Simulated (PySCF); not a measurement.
# KGa: the SCF solver's settings, part 3 of 4

PySCF 2.14.0; each run moves one setting of the base script, with the edits that it forces. Earlier steps stand in the parts before.

## (5) Smearing width 0.2 hartree

Edit 3 changes smearing width: none → 0.2 hartree; step after the SCF: casscf → none.

Contents of input.py:

```python
from pyscf import gto, scf

mol = gto.M(
    atom='K 0 0 0; Ga 0 0 3.622',
    basis='pcseg-1',
    charge=0,
    spin=0,
    verbose=4,
)
mf = scf.RHF(mol)
mf = mf.density_fit(auxbasis='def2-universal-jkfit')
mf = scf.addons.smearing_(mf, sigma=0.2, method='fermi')
mf.kernel()
mf.dip_moment()
print('orbital energies (hartree):', mf.mo_energy[..., max(0, mol.nelec[1]-3):mol.nelec[0]+3].round(4))
```

Run with:

```sh
$ OMP_NUM_THREADS=1 python input.py
```

The program printed:

```text
[... 20 set-up lines left out, the same as in an earlier log ...]
******** <class 'pyscf.scf.smearing.SmearingDFRHF'> ********
method = SmearingDFRHF
[... 15 set-up lines left out, the same as in an earlier log ...]
init E= -2521.2970243579
    sigma = 0.2  Optimized mu = -0.335284877453  entropy = 13.881139828
    Total E(T) = -2520.64289302945  Free energy = -2523.41912099505  E0 = -2522.03100701225
cycle= 1 E= -2520.64289302945  delta_E= 0.654  |g|= 0.226  |ddm|= 2.46
    sigma = 0.2  Optimized mu = -0.399520883581  entropy = 13.5924328277
    Total E(T) = -2520.70718248694  Free energy = -2523.42566905248  E0 = -2522.06642576971
cycle= 2 E= -2520.70718248694  delta_E= -0.0643  |g|= 0.273  |ddm|= 0.836
    sigma = 0.2  Optimized mu = -0.372505415968  entropy = 13.7329992468
    Total E(T) = -2520.72639843207  Free energy = -2523.47299828144  E0 = -2522.09969835676
cycle= 3 E= -2520.72639843207  delta_E= -0.0192  |g|= 0.0788  |ddm|= 0.551
    sigma = 0.2  Optimized mu = -0.370137774658  entropy = 13.8489345214
    Total E(T) = -2520.70689461588  Free energy = -2523.47668152016  E0 = -2522.09178806802
cycle= 4 E= -2520.70689461588  delta_E= 0.0195  |g|= 0.0161  |ddm|= 0.106
    sigma = 0.2  Optimized mu = -0.370216411351  entropy = 13.8724381559
    Total E(T) = -2520.70249594861  Free energy = -2523.4769835798  E0 = -2522.08973976421
cycle= 5 E= -2520.70249594861  delta_E= 0.0044  |g|= 0.00106  |ddm|= 0.0432
    sigma = 0.2  Optimized mu = -0.36991835112  entropy = 13.8782702197
    Total E(T) = -2520.70133182776  Free energy = -2523.47698587171  E0 = -2522.08915884973
cycle= 6 E= -2520.70133182776  delta_E= 0.00116  |g|= 0.000437  |ddm|= 0.00385
    sigma = 0.2  Optimized mu = -0.369956252164  entropy = 13.8799008097
    Total E(T) = -2520.70100610916  Free energy = -2523.47698627111  E0 = -2522.08899619013
cycle= 7 E= -2520.70100610916  delta_E= 0.000326  |g|= 7.73e-05  |ddm|= 0.00183
    sigma = 0.2  Optimized mu = -0.369977873661  entropy = 13.8798046259
    Total E(T) = -2520.70102535046  Free energy = -2523.47698627563  E0 = -2522.08900581304
cycle= 8 E= -2520.70102535046  delta_E= -1.92e-05  |g|= 3.76e-05  |ddm|= 0.000194
    sigma = 0.2  Optimized mu = -0.369973681005  entropy = 13.8797839157
    Total E(T) = -2520.70102949363  Free energy = -2523.47698627676  E0 = -2522.08900788519
cycle= 9 E= -2520.70102949363  delta_E= -4.14e-06  |g|= 2.53e-06  |ddm|= 6.33e-05
    sigma = 0.2  Optimized mu = -0.369973774041  entropy = 13.8797788908
    Total E(T) = -2520.7010304986  Free energy = -2523.47698627677  E0 = -2522.08900838768
cycle= 10 E= -2520.7010304986  delta_E= -1e-06  |g|= 7.93e-07  |ddm|= 5.8e-06
    sigma = 0.2  Optimized mu = -0.369973889567  entropy = 13.8797797199
    Total E(T) = -2520.70103033279  Free energy = -2523.47698627676  E0 = -2522.08900830478
cycle= 11 E= -2520.70103033279  delta_E= 1.66e-07  |g|= 3.71e-07  |ddm|= 1.16e-06
    sigma = 0.2  Optimized mu = -0.369973913008  entropy = 13.8797799548
    Total E(T) = -2520.70103028581  Free energy = -2523.47698627677  E0 = -2522.08900828129
cycle= 12 E= -2520.70103028581  delta_E= 4.7e-08  |g|= 2.15e-08  |ddm|= 5.26e-07
    sigma = 0.2  Optimized mu = -0.369973913773  entropy = 13.8797799737
    Total E(T) = -2520.70103028202  Free energy = -2523.47698627676  E0 = -2522.08900827939
cycle= 13 E= -2520.70103028202  delta_E= 3.79e-09  |g|= 8.07e-09  |ddm|= 1.95e-08
    sigma = 0.2  Optimized mu = -0.369973911365  entropy = 13.879779982
    Total E(T) = -2520.70103028036  Free energy = -2523.47698627676  E0 = -2522.08900827856
cycle= 14 E= -2520.70103028036  delta_E= 1.66e-09  |g|= 1.77e-08  |ddm|= 2.34e-08
    sigma = 0.2  Optimized mu = -0.369973911921  entropy = 13.8797799909
    Total E(T) = -2520.70103027858  Free energy = -2523.47698627677  E0 = -2522.08900827767
cycle= 15 E= -2520.70103027858  delta_E= 1.78e-09  |g|= 1.24e-08  |ddm|= 9.27e-09
    sigma = 0.2  Optimized mu = -0.36997391247  entropy = 13.8797799973
    Total E(T) = -2520.7010302773  Free energy = -2523.47698627676  E0 = -2522.08900827703
cycle= 16 E= -2520.7010302773  delta_E= 1.29e-09  |g|= 5.77e-09  |ddm|= 1.1e-08
    sigma = 0.2  Optimized mu = -0.369973913243  entropy = 13.8797800197
    Total E(T) = -2520.70103027283  Free energy = -2523.47698627677  E0 = -2522.0890082748
cycle= 17 E= -2520.70103027283  delta_E= 4.46e-09  |g|= 2.61e-08  |ddm|= 4.04e-08
    sigma = 0.2  Optimized mu = -0.369973913647  entropy = 13.8797800268
    Total E(T) = -2520.70103027142  Free energy = -2523.47698627677  E0 = -2522.08900827409
cycle= 18 E= -2520.70103027142  delta_E= 1.41e-09  |g|= 2.97e-08  |ddm|= 7.74e-09
    sigma = 0.2  Optimized mu = -0.36997391357  entropy = 13.8797800047
    Total E(T) = -2520.70103027583  Free energy = -2523.47698627677  E0 = -2522.0890082763
cycle= 19 E= -2520.70103027583  delta_E= -4.42e-09  |g|= 3.12e-09  |ddm|= 4.22e-08
    sigma = 0.2  Optimized mu = -0.369973913619  entropy = 13.8797800058
    Total E(T) = -2520.70103027561  Free energy = -2523.47698627677  E0 = -2522.08900827619
cycle= 20 E= -2520.70103027561  delta_E= 2.26e-10  |g|= 9.17e-10  |ddm|= 3.66e-09
    sigma = 0.2  Optimized mu = -0.369973913316  entropy = 13.8797800134
    Total E(T) = -2520.70103027409  Free energy = -2523.47698627677  E0 = -2522.08900827543
Extra cycle  E= -2520.70103027409  delta_E= 1.51e-09  |g|= 4.62e-10  |ddm|= 5.07e-09
converged SCF energy = -2520.70103027409
Dipole moment(X, Y, Z, Debye):  0.00000, -0.00000,  5.52231
orbital energies (hartree): [-0.9572 -0.4042 -0.087  -0.0769 -0.0769 -0.0026]
```

It took 0.53 s on 1 thread of AMD EPYC 9R45, shared host.

The smearing width (0.2 hartree) was meant as a poor choice, so the numbers below may not describe KGa as the base run means it. This run: E(SCF) = -2520.701030 Eh, μ = 5.52 D (reversed against the base).

The energy is that at the smeared occupations, without the entropy term.

(Continued in part 4 of 4.)
